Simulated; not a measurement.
# ZrTi2C3: what a guessed cell relaxes into, part 4 of 4

Where does this trial cell of ZrTi2C3 go when cell and atoms are let free?

DFT PBE, scalar-relativistic, plane waves, PAW. Earlier steps stand in the parts before.

## 5. Full relaxation

The end of the coarse run is made exact in the group found at a tolerance of 0.06 Å and reduced to its primitive cell.

input.yaml

```yaml
crystal:
  lattice:
    - [-1.5886337774, 1.5886337774, 6.6834973658]
    - [1.5886337774, -1.5886337774, 6.6834973658]
    - [1.5886337774, 1.5886337774, -6.6834973658]
  atoms:
    - { symbol: Zr, position: [0.5, 0.5, 0.0] }
    - { symbol: Ti, position: [0.8294098241, 0.8294098241, 0.0] }
    - { symbol: Ti, position: [0.1705901759, 0.1705901759, 0.0] }
    - { symbol: C, position: [0.0, 0.0, 0.0] }
    - { symbol: C, position: [0.3279857628, 0.3279857628, 0.0] }
    - { symbol: C, position: [0.6720142372, 0.6720142372, 0.0] }
basis:
  ecutwfc: 420
kpoints:
  mp_grid: { grid: [16, 16, 16] }
hamiltonian:
  xc: pbe
scf:
  occupations: { method: gaussian, width: 0.1 }
output:
  forces: true
  stress: true
  eigenvalues: true
  write_density: true
  write_potential: true
  elf: true
  volumetric_format: npy
relax:
  adjacent_minimum: "off"
  f_tol: 0.01
  max_steps: 80
  cell: { stress_tol: 0.05 }
```

Launch:

```
$ dft run input.yaml --threads 1 --pin off --max-ram 2560MiB --backend cpu --events-out ev --progress --plain --runs-dir out
```

The program printed:

```text
Warning: RAYON_NUM_THREADS=1 ignored (pool sized by the plan → 1); use --threads N
basis.fft_grid_basis auto: the FFT boxes are laid along the combinations [[1, -1, 0], [0, 1, 0], [1, 0, 1]] of the cell's own vectors, 4.493, 7.051 and 3.177 Å long. The dense box has 32×48×24 points. Along the cell's own vectors, as sized, it would have 48×48×48, 3.00 times as many. Of the 16 symmetry operations that the crystal satisfies within crystal.symmetry.tolerance (time reversal apart; of a slab, those that keep its plane) the dense box along the cell's own vectors carries 16, and the one as laid loses 14 of those. basis.fft_grid_basis: typed keeps the cell's own vectors: state it where this run's energies or levels are differenced outside the engine with another run's, or held beside a run that keeps those vectors. Those combinations have planes normal to reciprocal vector 3, as the cell's own vectors have. Each planar average written beside output.write_density, output.write_potential has a row for each plane of the box: 24. The volumetric files lie along those combinations, not along the cell's own vectors: a cube or XSF file states them, and fields.json those of NumPy files.
Engine: dft, aarch64-unknown-linux-gnu
Pseudopotentials: kind: paw
Pseudopotential: Zr, paw, valence charge 12, recommended cutoff 420 eV (normal), Zr.paw
Pseudopotential: Ti, paw, valence charge 12, recommended cutoff 420 eV (normal), Ti.paw
Pseudopotential: C, paw, valence charge 4, recommended cutoff 420 eV (normal), C.paw
Functional definition: PBE
  parameter kappa = 0.804
  parameter beta = 0.06672455060314922
  exchange = pbe_x(kappa = kappa, mu = beta*pi^2/3)
  correlation = pbe_c(beta = beta)
Crystal: 6 atoms, lattice volume = 67.470 Å³
Basis set: ecut = 420 eV, 1331 PW (Γ), FFT grids on a1−a2, a2, a1+a3, exchange–correlation on 64×96×48 points (8 copies of the dense FFT grid, shifted against one another)
Bands: 30, of which v1, the nominal top of the filled ones, is band 24 counted from 1 (23 counted from 0)
Symmetry: 16 space group operations
Space group: I4/mmm (ITA 139), of the structure as read, at distance tolerance 4.1e-5 Å
k-points: 349 of 4096
Non-local potential: Zr, projectors of the file, l = 0: 3, l = 1: 2, l = 2: 2, l = 3: 2
Non-local potential: Ti, projectors of the file, l = 0: 3, l = 1: 2, l = 2: 3, l = 3: 1
Non-local potential: C, projectors of the file, l = 0: 2, l = 1: 2, l = 2: 1
PAW form: soft (Blöchl's): semilocal exchange-correlation on the pseudo side does not see the compensation charge
PAW one-centre angular grid: Zr, 590 points (default); XC on 64 Gauss nodes
PAW one-centre angular grid: Ti, 590 points (default); XC on 64 Gauss nodes
PAW one-centre angular grid: C, 110 points (default); XC on 64 Gauss nodes
Initial density: superposition of atomic densities (neutral atoms: chi_scale 0, normalization atom), corrected by the library's trained network
Initial wavefunctions: pseudopotential atomic-orbital guess
Functional: x = pbe(κ = 0.804, μ = 0.2195149727645171), c = pbe(β = 0.06672455060314922)
SCF iter   1: F=—  HF=-9940.584554 eV  |F-HF|=—  |Δ(HF+E_count)|=         —  Δρ=5.35e-3  dr2=5.91e-2  ethr=1.77e-3  ⟨swp⟩=4.1  Hψ=39834  notcnv=0
preconditioner: auto → Kerker (q_TF=auto, 2.578 Å⁻¹)  [metal: Δε(μ)=0.004 eV  Ē_g=6.534 eV  σ=0.100 eV  W_gap=0.02  n_scr=20 (ndim 8)  ℏωp=22.1 eV  f_vac=0.000  D(μ)=0.90/eV (n_scr^D=2)]
SCF iter   2: F=—  HF=-9940.579351 eV  |F-HF|=—  |Δ(HF+E_count)|=   5.20e-3  Δρ=2.61e-3  dr2=1.93e-2  ethr=1.23e-4  ⟨swp⟩=1.0  Hψ=13262  notcnv=0
SCF iter   3: F=—  HF=-9940.577069 eV  |F-HF|=—  |Δ(HF+E_count)|=   2.28e-3  Δρ=5.47e-4  dr2=1.17e-3  ethr=4.01e-5  ⟨swp⟩=1.8  Hψ=11036  notcnv=0  defer=5
SCF iter   4: F=—  HF=-9940.576888 eV  |F-HF|=—  |Δ(HF+E_count)|=   1.81e-4  Δρ=1.96e-4  dr2=6.21e-5  ethr=2.43e-6  ⟨swp⟩=2.0  Hψ=12188  notcnv=0  defer=5
SCF iter   5: F=—  HF=-9940.576886 eV  |F-HF|=—  |Δ(HF+E_count)|=   2.32e-6  Δρ=5.21e-5  dr2=2.51e-6  ethr=1.29e-7  ⟨swp⟩=2.0  Hψ=13209  notcnv=0  defer=7
SCF iter   6: F=—  HF=-9940.576886 eV  |F-HF|=—  |Δ(HF+E_count)|=   1.79e-7  Δρ=1.24e-5  dr2=1.34e-7  ethr=5.23e-9  ⟨swp⟩=2.0  Hψ=14011  notcnv=0  defer=7
SCF iter   7: F=-9940.576886 eV  HF=-9940.576886 eV  |F-HF|=1.98e-9  |Δ(HF+E_count)|=   2.32e-9  Δρ=3.29e-6  dr2=7.31e-9  ethr=2.08e-10  ⟨swp⟩=10.8  Hψ=60065  notcnv=0
SCF 1 converged in 7 iterations: F = -9940.576886 eV  dr2 = 7.31e-9
relax step   1: F+E_penalty+E_count = -9940.57688572 eV  Δ(F+E_penalty+E_count) = +0.000e0 eV  max|allowed force component| = 4.015e-2 eV/Å  Δτ_max = 0.0000 Å  P = -0.113 GPa  Ω = 67.470 Å³  (7 SCF iters, dr2 threshold 1.00e-7 eV, accepted)
Crystal: 6 atoms, lattice volume = 67.426 Å³
Initial density: handed on by an earlier stage of this run
Initial wavefunctions: those handed on with the density
iter 1 solved again at ethr=1.01e-6 eV; its pass at ethr=3.10e-3 eV (dr2=4.86e-4 eV) is discarded
SCF iter   1: F=—  HF=-9940.577117 eV  |F-HF|=—  |Δ(HF+E_count)|=         —  Δρ=5.38e-4  dr2=4.52e-4  ethr=1.01e-6  ⟨swp⟩=1.3  Hψ=44103  notcnv=0
preconditioner: auto → Kerker (q_TF=auto, 2.578 Å⁻¹)  [metal: Δε(μ)=0.009 eV  Ē_g=6.585 eV  σ=0.100 eV  W_gap=0.05  n_scr=20 (ndim 8)  ℏωp=22.2 eV  f_vac=0.000  D(μ)=0.93/eV (n_scr^D=2)]
SCF iter   2: F=—  HF=-9940.577073 eV  |F-HF|=—  |Δ(HF+E_count)|=   4.36e-5  Δρ=2.63e-4  dr2=1.48e-4  ethr=9.42e-7  ⟨swp⟩=1.0  Hψ=10480  notcnv=0
SCF iter   3: F=—  HF=-9940.577059 eV  |F-HF|=—  |Δ(HF+E_count)|=   1.48e-5  Δρ=4.63e-5  dr2=7.14e-6  ethr=3.08e-7  ⟨swp⟩=1.9  Hψ=11729  notcnv=0
SCF iter   4: F=—  HF=-9940.577057 eV  |F-HF|=—  |Δ(HF+E_count)|=   1.42e-6  Δρ=1.35e-5  dr2=4.68e-7  ethr=1.49e-8  ⟨swp⟩=2.1  Hψ=12752  notcnv=0
iter 5 did not close the SCF: its close was put off for the readings that it lacked (scf_convergence_deferred on its scf_iter line)
SCF iter   5: F=-9940.577057 eV  HF=-9940.577057 eV  |F-HF|=9.08e-9  |Δ(HF+E_count)|=   7.63e-8  Δρ=4.83e-6  dr2=1.73e-8  ethr=9.76e-10  ⟨swp⟩=2.0  Hψ=13428  notcnv=0
SCF iter   6: F=-9940.577057 eV  HF=-9940.577057 eV  |F-HF|=1.08e-9  |Δ(HF+E_count)|=   2.58e-9  Δρ=1.48e-6  dr2=1.60e-9  ethr=3.61e-11  ⟨swp⟩=5.3  Hψ=57533  notcnv=0
SCF 2 converged in 6 iterations: F = -9940.577057 eV  dr2 = 1.60e-9
relax step   2: F+E_penalty+E_count = -9940.57705715 eV  Δ(F+E_penalty+E_count) = -1.714e-4 eV  max|allowed force component| = 3.106e-2 eV/Å  Δτ_max = 0.0026 Å  P = +0.013 GPa  Ω = 67.426 Å³  energy of the carried Pulay correction = +6.320e-5 eV  (6 SCF iters, dr2 threshold 1.74e-7 eV, accepted)
Crystal: 6 atoms, lattice volume = 67.430 Å³
iter 1 solved again at ethr=1.00e-7 eV; its pass at ethr=3.10e-3 eV (dr2=4.82e-5 eV) is discarded
SCF iter   1: F=—  HF=-9940.577108 eV  |F-HF|=—  |Δ(HF+E_count)|=         —  Δρ=1.77e-4  dr2=4.37e-5  ethr=1.00e-7  ⟨swp⟩=1.5  Hψ=44183  notcnv=0
preconditioner: auto → Kerker (q_TF=auto, 2.578 Å⁻¹)  [metal: Δε(μ)=0.010 eV  Ē_g=6.583 eV  σ=0.100 eV  W_gap=0.06  n_scr=20 (ndim 8)  ℏωp=22.2 eV  f_vac=0.000  D(μ)=0.93/eV (n_scr^D=2)]
SCF iter   2: F=—  HF=-9940.577113 eV  |F-HF|=—  |Δ(HF+E_count)|=   4.78e-6  Δρ=8.47e-5  dr2=1.35e-5  ethr=9.10e-8  ⟨swp⟩=1.1  Hψ=10498  notcnv=0
SCF iter   3: F=—  HF=-9940.577111 eV  |F-HF|=—  |Δ(HF+E_count)|=   1.89e-6  Δρ=1.68e-5  dr2=9.22e-7  ethr=2.82e-8  ⟨swp⟩=2.0  Hψ=11781  notcnv=0
iter 4 did not close the SCF: its close was put off for the readings that it lacked (scf_convergence_deferred on its scf_iter line)
SCF iter   4: F=-9940.577111 eV  HF=-9940.577111 eV  |F-HF|=4.83e-8  |Δ(HF+E_count)|=   1.74e-7  Δρ=5.06e-6  dr2=5.83e-8  ethr=1.92e-9  ⟨swp⟩=2.1  Hψ=12535  notcnv=0
iter 5 did not close the SCF: its close was put off for the readings that it lacked (scf_convergence_deferred on its scf_iter line)
SCF iter   5: F=-9940.577111 eV  HF=-9940.577111 eV  |F-HF|=1.15e-9  |Δ(HF+E_count)|=   9.57e-9  Δρ=1.69e-6  dr2=2.31e-9  ethr=1.21e-10  ⟨swp⟩=2.0  Hψ=13209  notcnv=0
SCF iter   6: F=-9940.577111 eV  HF=-9940.577111 eV  |F-HF|=7.82e-11  |Δ(HF+E_count)|=  2.20e-10  Δρ=4.23e-7  dr2=1.24e-10  ethr=4.80e-12  ⟨swp⟩=4.8  Hψ=53188  notcnv=0
SCF 3 converged in 6 iterations: F = -9940.577111 eV  dr2 = 1.24e-10
relax step   3: F+E_penalty+E_count = -9940.57711065 eV  Δ(F+E_penalty+E_count) = -5.350e-5 eV  max|allowed force component| = 6.086e-3 eV/Å  Δτ_max = 0.0012 Å  P = +0.007 GPa  Ω = 67.430 Å³  energy of the carried Pulay correction = +5.767e-5 eV  (6 SCF iters, dr2 threshold 6.03e-8 eV, accepted)
Crystal: 6 atoms, lattice volume = 67.431 Å³
iter 1 solved again at ethr=1.32e-8 eV; its pass at ethr=3.10e-3 eV (dr2=6.32e-6 eV) is discarded
SCF iter   1: F=—  HF=-9940.577107 eV  |F-HF|=—  |Δ(HF+E_count)|=         —  Δρ=7.90e-5  dr2=6.71e-6  ethr=1.32e-8  ⟨swp⟩=2.8  Hψ=51500  notcnv=0
preconditioner: auto → Kerker (q_TF=auto, 2.578 Å⁻¹)  [metal: Δε(μ)=0.011 eV  Ē_g=6.583 eV  σ=0.100 eV  W_gap=0.06  n_scr=20 (ndim 8)  ℏωp=22.2 eV  f_vac=0.000  D(μ)=0.93/eV (n_scr^D=2)]
SCF iter   2: F=—  HF=-9940.577116 eV  |F-HF|=—  |Δ(HF+E_count)|=   8.20e-6  Δρ=4.29e-5  dr2=2.29e-6  ethr=1.32e-8  ⟨swp⟩=1.1  Hψ=10538  notcnv=0
SCF iter   3: F=—  HF=-9940.577115 eV  |F-HF|=—  |Δ(HF+E_count)|=   5.95e-7  Δρ=6.32e-6  dr2=7.29e-8  ethr=4.77e-9  ⟨swp⟩=2.0  Hψ=13192  notcnv=0
iter 4 did not close the SCF: its close was put off for the readings that it lacked (scf_convergence_deferred on its scf_iter line)
SCF iter   4: F=-9940.577115 eV  HF=-9940.577115 eV  |F-HF|=2.66e-9  |Δ(HF+E_count)|=   1.60e-8  Δρ=2.01e-6  dr2=4.26e-9  ethr=1.52e-10  ⟨swp⟩=2.0  Hψ=13202  notcnv=0
iter 5 did not close the SCF: its close was put off for the readings that it lacked (scf_convergence_deferred on its scf_iter line)
SCF iter   5: F=-9940.577115 eV  HF=-9940.577115 eV  |F-HF|=4.44e-10  |Δ(HF+E_count)|=  8.48e-10  Δρ=7.35e-7  dr2=5.89e-10  ethr=8.87e-12  ⟨swp⟩=2.0  Hψ=13813  notcnv=0
SCF iter   6: F=-9940.577115 eV  HF=-9940.577115 eV  |F-HF|=3.64e-11  |Δ(HF+E_count)|=  9.46e-11  Δρ=1.97e-7  dr2=5.67e-11  ethr=1.23e-12  ⟨swp⟩=4.1  Hψ=46517  notcnv=0
SCF 4 converged in 6 iterations: F = -9940.577115 eV  dr2 = 5.67e-11
relax step   4: F+E_penalty+E_count = -9940.57711507 eV  Δ(F+E_penalty+E_count) = -4.422e-6 eV  max|allowed force component| = 3.286e-4 eV/Å  Δτ_max = 0.0004 Å  P = +0.000 GPa  Ω = 67.431 Å³  energy of the carried Pulay correction = +5.665e-5 eV  (6 SCF iters, accepted)
Initial wavefunctions: pseudopotential atomic-orbital guess (no wavefunctions were taken with the density)
iter 1 solved again at ethr=5.02e-8 eV; its pass at ethr=3.10e-3 eV (dr2=2.41e-5 eV) is discarded
SCF iter   1: F=—  HF=-9940.577041 eV  |F-HF|=—  |Δ(HF+E_count)|=         —  Δρ=4.11e-6  dr2=2.02e-9  ethr=5.02e-8  ⟨swp⟩=3.5  Hψ=67413  notcnv=0
eigensolver tolerance schedule: the retry pair's looser diagonalisation over-reported the residual by 11934.43 of it (diagonalisation noise at 0.24 of the residual, at the tolerance the schedule requests for it); recorded, not acted on — ethr = c·dr2/N_el stays at c = 1.0e-1
preconditioner: auto → Kerker (q_TF=auto, 2.578 Å⁻¹)  [metal: Δε(μ)=0.011 eV  Ē_g=6.582 eV  σ=0.100 eV  W_gap=0.06  n_scr=20 (ndim 8)  ℏωp=22.2 eV  f_vac=0.000  D(μ)=0.93/eV (n_scr^D=2)]
SCF iter   2: F=—  HF=-9940.577050 eV  |F-HF|=—  |Δ(HF+E_count)|=   9.11e-6  Δρ=2.28e-6  dr2=5.87e-10  ethr=4.21e-12  ⟨swp⟩=3.3  Hψ=26999  notcnv=0
SCF iter   3: F=—  HF=-9940.577050 eV  |F-HF|=—  |Δ(HF+E_count)|=   1.15e-9  Δρ=1.17e-6  dr2=1.44e-10  ethr=1.22e-12  ⟨swp⟩=2.4  Hψ=14641  notcnv=0
iter 4 did not close the SCF: its close was put off for the readings that it lacked (scf_convergence_deferred on its scf_iter line)
SCF iter   4: F=-9940.577050 eV  HF=-9940.577050 eV  |F-HF|=0.00e0  |Δ(HF+E_count)|=  4.26e-10  Δρ=1.38e-7  dr2=4.85e-12  ethr=1.00e-12  ⟨swp⟩=1.1  Hψ=10783  notcnv=0
iter 5 did not close the SCF: its close was put off for the readings that it lacked (scf_convergence_deferred on its scf_iter line)
SCF iter   5: F=-9940.577050 eV  HF=-9940.577050 eV  |F-HF|=0.00e0  |Δ(HF+E_count)|=  3.64e-12  Δρ=3.79e-8  dr2=1.08e-12  ethr=1.00e-12  ⟨swp⟩=1.0  Hψ=10470  notcnv=0
iter 6 did not close the SCF: its close was put off for the readings that it lacked (scf_convergence_deferred on its scf_iter line)
SCF iter   6: F=-9940.577050 eV  HF=-9940.577050 eV  |F-HF|=0.00e0  |Δ(HF+E_count)|=    0.00e0  Δρ=1.62e-8  dr2=1.58e-13  ethr=1.00e-12  ⟨swp⟩=1.0  Hψ=10470  notcnv=0
iter 7 did not close the SCF: its close was put off for the readings that it lacked (scf_convergence_deferred on its scf_iter line)
SCF iter   7: F=-9940.577050 eV  HF=-9940.577050 eV  |F-HF|=0.00e0  |Δ(HF+E_count)|=    0.00e0  Δρ=3.08e-9  dr2=6.37e-15  ethr=1.00e-12  ⟨swp⟩=1.0  Hψ=10470  notcnv=0
SCF iter   8: F=-9940.577050 eV  HF=-9940.577050 eV  |F-HF|=3.64e-12  |Δ(HF+E_count)|=    0.00e0  Δρ=6.38e-10  dr2=3.40e-16  ethr=1.00e-12  ⟨swp⟩=2.0  Hψ=27302  notcnv=0
SCF 5 converged in 8 iterations: F = -9940.577050 eV  dr2 = 3.40e-16
relax step   5: F+E_penalty+E_count = -9940.57704988 eV  Δ(F+E_penalty+E_count) = +6.519e-5 eV  max|allowed force component| = 3.428e-4 eV/Å  Δτ_max = 0.0000 Å  P = -0.001 GPa  Ω = 67.431 Å³  stress off target by 3.59e-3 GPa  SCF on the basis re-selected at this cell (its energy is not comparable with the rows above)  (8 SCF iters)
basis re-selected at this cell: Δ(F+E_penalty+E_count) = +6.519e-5 eV, ΔP = -0.001 GPa vs the last step (what re-selecting the basis moved, of the pressure what is left beyond the Pulay correction that the steps carried, after the strain that the cell walked since its last selection, with what the two solves' SCF thresholds leave and, on support functions, any second-order correction that the steps lacked; it is no measure of the basis error at this ecutwfc). This SCF's stress stands 3.59e-3 GPa from its target on what of the cell is left free (relax.cell.stress_tol is 5.00e-2 GPa) and its largest allowed force component is 3.43e-4 eV/Å (relax.f_tol is 1.00e-2 eV/Å): within both
SCF converged after 8 iterations
Free energy (F): -9940.577050 eV
Harris-Foulkes:  -9940.577050 eV  (|F-HF|=3.64e-12)
Internal energy: -9940.572398 eV  (E = F + TS)
E sigma→0 (E₀):  -9940.574724 eV
Entropy (-TS):   -0.004652 eV (-0.775 meV/atom)
Fermi energy:    14.533881 eV
--- Per-component energies (eV) ---
  E_band       = -280.579076
  E_kinetic    = 1146.084678
  E_local      = -2206.191845  (includes V_loc(G=0)·N_el)
  E_nonlocal   = 168.678697
  E_hartree    = 833.285982
  E_xc         = -505.882829
  E_vxc        = -620.429211  (∫ρ·V_xc dr)
  E_paw        = -5342.153240  (= ΣΔE_a)
  E_vpaw       = -435.293614  (= ΣTr[D̂ρ^β])
  E_aug_tail   = 0.000254  (compensation charges beyond the density's cutoff)
  E_ewald      = -4034.394096
  E_smearing   = -0.004652  (= −TS)
  E_closure    = 0.000000  (closes the sum)
  Σ components = -9940.577050   (vs F -9940.577050, Δ=0.00e0)
--- Forces (eV/Å), atoms counted from 1 ---
  atom   1  Zr     0.00000000     0.00000000    -0.00000000
  atom   2  Ti     0.00000000    -0.00000000    -0.00034281
  atom   3  Ti     0.00000000     0.00000000     0.00034281
  atom   4  C     -0.00000000     0.00000000     0.00000000
  atom   5  C      0.00000000    -0.00000000    -0.00021966
  atom   6  C      0.00000000    -0.00000000     0.00021966
  max |Σ_I F_I| component: 7.81e-18 eV/Å
--- Stress (GPa, compression-positive) ---
       -0.003088       0.000000       0.000000
        0.000000      -0.003088      -0.000000
        0.000000       0.000000       0.003593
  P = ⅓ Tr σ = -0.0009 GPa (-0.009 kbar)
--- Band table (eV; the first three rows and the last of 349) ---
  k-point 0: bands = ["-42.2043", "-42.1619", "-33.1260", "-18.5244", "-18.4150", "-18.4150", "-18.3437", "-18.3341", "-18.3341", "-11.3832", "-11.0225", "-11.0225", "2.6112", "4.1692", "4.6680", "10.8322", "11.0318", "13.2936", "13.4831", "13.9349", "13.9349", "14.3223", "14.3223", "15.3439", "15.3635", "15.3635", "15.8368", "15.8624", "15.8624", "16.1330"]
  k-point 1: bands = ["-42.2023", "-42.1615", "-33.1214", "-18.5236", "-18.4264", "-18.4215", "-18.3405", "-18.3389", "-18.3367", "-11.3770", "-11.0515", "-11.0453", "2.7261", "4.2857", "4.7435", "10.8140", "10.9518", "12.9416", "12.9817", "13.5708", "13.8163", "14.5252", "14.5824", "14.7785", "14.9491", "14.9764", "15.2843", "16.3060", "16.3434", "16.3709"]
  k-point 2: bands = ["-42.1968", "-42.1605", "-33.1081", "-18.5223", "-18.4491", "-18.4401", "-18.3577", "-18.3527", "-18.3262", "-11.3597", "-11.1305", "-11.1100", "3.0452", "4.6006", "4.9475", "10.7232", "10.7492", "12.3369", "12.5694", "12.8218", "12.9135", "13.1774", "14.5202", "14.5320", "14.7961", "15.5306", "15.6510", "16.4437", "16.9070", "17.1486"]
  k-point 348: bands = ["-42.2042", "-42.1619", "-33.1260", "-18.5265", "-18.4155", "-18.4155", "-18.3412", "-18.3336", "-18.3336", "-11.3858", "-11.0224", "-11.0224", "3.3088", "3.4184", "4.4561", "11.7122", "12.2726", "12.3912", "12.8830", "14.0163", "14.0163", "14.3281", "14.3281", "14.5135", "14.6459", "14.6459", "14.6693", "16.1837", "16.6698", "17.2443"]
--- Relaxed structure (4 steps of the walk, 4 accepted, 1 SCFs on fresh bases) ---
  F+E_penalty+E_count = -9940.57704988 eV   max|allowed force component| = 3.428e-4 eV/Å   (the final SCF, on the basis selected at the relaxed cell)
  cell:  # Å, volume = 67.4309 Å³
    - [-1.5878025998833414, 1.5878025998833414, 6.6866073926794005]
    - [1.5878025998833414, -1.5878025998833414, 6.6866073926794005]
    - [1.5878025998833414, 1.5878025998833414, -6.6866073926794005]
  atoms:
    - { symbol: Zr, position: [0.5, 0.5, 8.662126092677058e-35] }
    - { symbol: Ti, position: [0.829542910061267, 0.829542910061267, 1.3290859084870149e-34] }
    - { symbol: Ti, position: [0.17045708993873307, 0.17045708993873307, 2.849488422091814e-35] }
    - { symbol: C, position: [1.6222078249532276e-20, 1.6222078249532276e-20, 5.1894488402856105e-36] }
    - { symbol: C, position: [0.32791273768214346, 0.32791273768214346, 2.684677821760465e-35] }
    - { symbol: C, position: [0.6720872623178568, 0.6720872623178568, 9.039705234798763e-35] }
```

It took 4 min on 1 thread of Arm Neoverse V2, shared host; peak memory 0.81 GiB.

Relaxation path:

| step | E - E(step 1) (eV/cell) | largest force component (eV/Å) | pressure (GPa) | volume (Å³) |
| --- | --- | --- | --- | --- |
| 1 | 0.0000 | 0.0401 | -0.11 | 67.47 |
| 2 | -0.0002 | 0.0311 | 0.01 | 67.43 |
| 3 | -0.0002 | 0.0061 | 0.01 | 67.43 |
| 4 | -0.0002 | 0.0003 | 0.00 | 67.43 |
| 5 | -0.0002 | 0.0003 | 0.00 | 67.43 |

Step 1 is the start. Step 5 repeats the geometry before it on a plane-wave basis chosen anew for that cell, so its energy need not be comparable with the rows above.

Lengths and angles in the start's conventional setting:

|  | before | after | change |
| --- | --- | --- | --- |
| a (Å) | 3.177 | 3.176 | -0.1 % |
| b (Å) | 3.177 | 3.176 | -0.1 % |
| c (Å) | 13.367 | 13.373 | 0.0 % |
| volume (Å³/atom) | 11.25 | 11.24 | -0.1 % |
| shortest distance (Å) | 2.104 | 2.106 | +0.1 % |
| space group (0.01 Å) | I4/mmm | I4/mmm | same |

The run keeps the 16 symmetry operations of the start, so it could not have lowered the symmetry.

Axes a, b and c in the maps are those of this run's conventional cell (a, b, c = 3.176, 3.176, 13.373 Å).

Density in a lattice plane of the grid's cell (edges 3.18 and 13.37 Å, at 0.000 of the third edge), which holds Zr and Ti and C.

Values in e/Å³, 12 rows by 6 columns:
```
 0.44  0.29  0.16  0.12  0.16  0.29
10.03  4.58  0.28  0.17  0.28  4.58
 0.59  0.36  0.16  0.12  0.16  0.36
 1.69  1.24  0.36  0.17  0.36  1.24
 0.56  0.33  0.15  0.12  0.15  0.33
 2.68  3.48  0.49  0.20  0.49  3.48
 0.56  0.33  0.15  0.12  0.15  0.33
 1.69  1.24  0.36  0.17  0.36  1.24
 0.59  0.36  0.16  0.12  0.16  0.36
10.03  4.58  0.28  0.17  0.28  4.58
 0.44  0.29  0.16  0.12  0.16  0.29
 1.67  1.34  0.40  0.20  0.40  1.34
```
Columns run along the first of these edges and rows up along the second, over one cell in 6 and 12 even steps from the bottom left corner. Atoms in the plane (fractional): Zr at (0.00, 0.50), Ti at (0.00, 0.83), Ti at (0.00, 0.17), C at (0.00, 0.00), C at (0.00, 0.33), C at (0.00, 0.67).

ELF in the same plane.

Ten even steps from '0' (0.00) to '9' (0.78):
```
996269
311211
371217
660206
432223
697279
497279
664246
971217
093239
971217
664246
497279
697279
432223
660206
371217
311211
996269
097279
```
Columns run along the first of these edges and rows up along the second, over one cell in 6 and 20 even steps from the bottom left corner. Atoms in the plane (fractional): Zr at (0.00, 0.50), Ti at (0.00, 0.83), Ti at (0.00, 0.17), C at (0.00, 0.00), C at (0.00, 0.33), C at (0.00, 0.67).

Both are smooth fields of the valence electrons: close to the nuclei they are not physical.

Maxima of ELF outside the ion cores: 0.81 in the shell around C, 0.7 Å from C; 0.80 beside C, off the lines to its neighbours, 0.8 Å from C.

## 6. What came out

What follows sums up all 4 parts. Changes of volume or cell count from the first structure of part 1.

| quantity | value |
| --- | --- |
| symmetry at the end (tolerance 0.05 Å) | space group I4/mmm (No. 139) |
| conventional cell | a = 3.176 Å, b = 3.176 Å, c = 13.373 Å, α = 90.00°, β = 90.00°, γ = 90.00° |
| volume | 11.24 Å³/atom |
| energy over the elements | -0.76 eV/atom |
| gap on the mesh | none (metal) |

What this shows: The space group I4/mmm (No. 139) is kept, and the volume per atom shrinks by 19.6 % from the first guess. A negative formation energy is needed for stability but isn't enough; other structures and compounds were not set against it here. No finished test with a distortion of lower symmetry is shown, so the end may be a saddle point. Other magnetic orders were not searched.
